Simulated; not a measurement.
**Sm⁴⁺ in [Xe] 4f3.5 6s0.5: an all-electron calculation**

Aim: the levels, the sizes of the orbitals and the parts of the energy of the samarium ion Sm4+.

The numbers are computed with a radial shooting solver on a logarithmic mesh, Libxc functionals (Dirac Kohn-Sham, LDA (Slater exchange, Perdew-Wang correlation), spin-unpolarised, spherical densities, finite nucleus; open shells fill j = l - 1/2 first), except any that are marked as measured or tabulated.

## Step 1: What is computed

* element: samarium (Z = 62)
* charge: +4
* electrons: 58
* configuration: [Xe] 4f3.5 6s0.5
* nuclear rms radius: 5.0819 fm

In the logs a row gives level, spin channel, occupation and eigenvalue; Etot, Ekin, Encl (electron-nucleus), Eh (Hartree) and Exc are energies, all in hartree; err is the last residual, it the number of iterations.

## Step 2: The run

Settings of this run:

```text
Z 62
configuration [Xe] 4f3.5 6s0.5 5d0 6p0
relativity Dirac
functional lda,pw
spin unpolarised
j_filling energy
nucleus finite rms 5.0819 fm
c 137.035999084
```

The log of the run:

```text
1s1/2   1   2.0000       -1713.92341330
2s1/2   1   2.0000        -281.81620822
2p1/2   1   2.0000        -267.35310921
2p3/2   1   4.0000        -245.23184177
3s1/2   1   2.0000         -63.50759042
3p1/2   1   2.0000         -57.26587556
3p3/2   1   4.0000         -52.79073067
3d3/2   1   4.0000         -41.91458435
3d5/2   1   6.0000         -40.94232123
4s1/2   1   2.0000         -14.34157069
4p1/2   1   2.0000         -11.94134856
4p3/2   1   4.0000         -10.93743863
4d3/2   1   4.0000          -6.96877733
4d5/2   1   6.0000          -6.78670451
4f5/2   1   3.5000          -2.13352994
4f7/2   1   0.0000          -2.10826276
5s1/2   1   2.0000          -3.33755172
5p1/2   1   2.0000          -2.62436624
5p3/2   1   4.0000          -2.45544391
6s1/2   1   0.5000          -1.20541330
5d3/2   1   0.0000          -1.45491529
5d5/2   1   0.0000          -1.43404109
6p1/2   1   0.0000          -0.99852459
6p3/2   1   0.0000          -0.96011020
Etot -10423.145615790532
Ekin 11298.592228354948
Encl -25424.330745786618
Eh 3929.4669965055805
Exc -226.87409486444182
err 4.431907645534415e-09
it 14
```

## Step 3: Radial structure

Radial moments (bohr):

```csv
level,occupation,energy (eV),<r>,outermost maximum (interpolated),90 % within,nodes
1s1/2,2,-46638,0.02276,0.0145,0.0411,0
2s1/2,2,-7668.6,0.09657,0.0824,0.150,1
2p1/2,2,-7275.0,0.08077,0.0624,0.133,0
2p3/2,4,-6673.1,0.08739,0.0680,0.142,0
3s1/2,2,-1728.1,0.2549,0.234,0.375,2
3p1/2,2,-1558.3,0.2444,0.221,0.367,1
3p3/2,4,-1436.5,0.2572,0.233,0.385,1
3d3/2,4,-1140.6,0.2288,0.186,0.358,0
3d5/2,6,-1114.1,0.2328,0.189,0.363,0
4s1/2,2,-390.25,0.5768,0.539,0.829,3
4p1/2,2,-324.94,0.5898,0.544,0.858,2
4p3/2,4,-297.62,0.6182,0.570,0.898,2
4d3/2,4,-189.63,0.6554,0.580,0.983,1
4d5/2,6,-184.68,0.6652,0.588,0.997,1
5s1/2,2,-90.819,1.328,1.22,1.89,4
5p1/2,2,-71.413,1.451,1.31,2.09,3
5p3/2,4,-66.816,1.522,1.37,2.19,3
4f5/2,3.5,-58.056,0.8207,0.587,1.36,0
4f7/2,0,-57.369,0.8277,0.591,1.37,0
5d3/2,0,-39.590,1.936,1.69,2.85,2
5d5/2,0,-39.022,1.962,1.71,2.88,2
6s1/2,0.5,-32.801,2.868,2.72,4.02,5
6p1/2,0,-27.171,3.201,3.04,4.50,4
6p3/2,0,-26.126,3.316,3.16,4.66,4
```

The radial density on a logarithmic grid:

```csv
r (bohr),4πr²ρ (e/bohr)
0.000811,2.576
0.00126,5.348
0.00197,10.89
0.00306,20.86
0.00479,37.43
0.00744,59.21
0.0116,78.87
0.0181,83.35
0.0281,74.66
0.0436,85.07
0.0682,108.5
0.106,88.00
0.166,90.32
0.258,75.50
0.400,37.81
0.626,40.34
0.972,15.26
1.51,7.807
2.36,1.400
3.67,0.1534
```

Radial Coulomb (F) and exchange (G) integrals, eV:

```csv
integral,shells,value
F0,"6s1/2, 6s1/2",8.512
F0,"6s1/2, 4f5/2",11.040
G3,"6s1/2, 4f5/2",0.533
F0,"6s1/2, 5p3/2",10.235
G1,"6s1/2, 5p3/2",1.023
F0,"6s1/2, 5p1/2",10.316
G1,"6s1/2, 5p1/2",0.921
F0,"6s1/2, 4f7/2",11.032
G3,"6s1/2, 4f7/2",0.538
F0,"4f5/2, 4f5/2",30.496
```

X-ray form factor f at sin θ/λ (1/Å): 0.05: 57.35, 0.15: 52.91, 0.25: 46.73, 0.4: 38.23, 0.6: 30.13, 1: 20.32, 1.5: 14.78.

## Step 4: Summary of results

| quantity | value |
| --- | --- |
| total energy | -10423.1456 hartree |
| exchange-correlation share of it | 2.18 % |
| −T/E | 1.0840 |
| highest occupied level | 6s1/2, -32.801 eV |
| most extended occupied level | 6s1/2, <r> = 2.87 bohr |
| radius at density 0.001 e/bohr³ | 3.62 bohr |
| maxima of the radial density | 4 |

What this shows: The radial density shows 4 maxima for 6 occupied principal shells; where shells overlap, one shows as a shoulder or not at all. −T/E is 1.084: with relativity the kinetic term as defined here no longer equals −E. This is not the tabulated ground configuration, so its levels and sizes aren't those of the ground state, and no measured value stands beside it.

The run behind this took 0.2 s of wall time on one thread (processor not recorded).
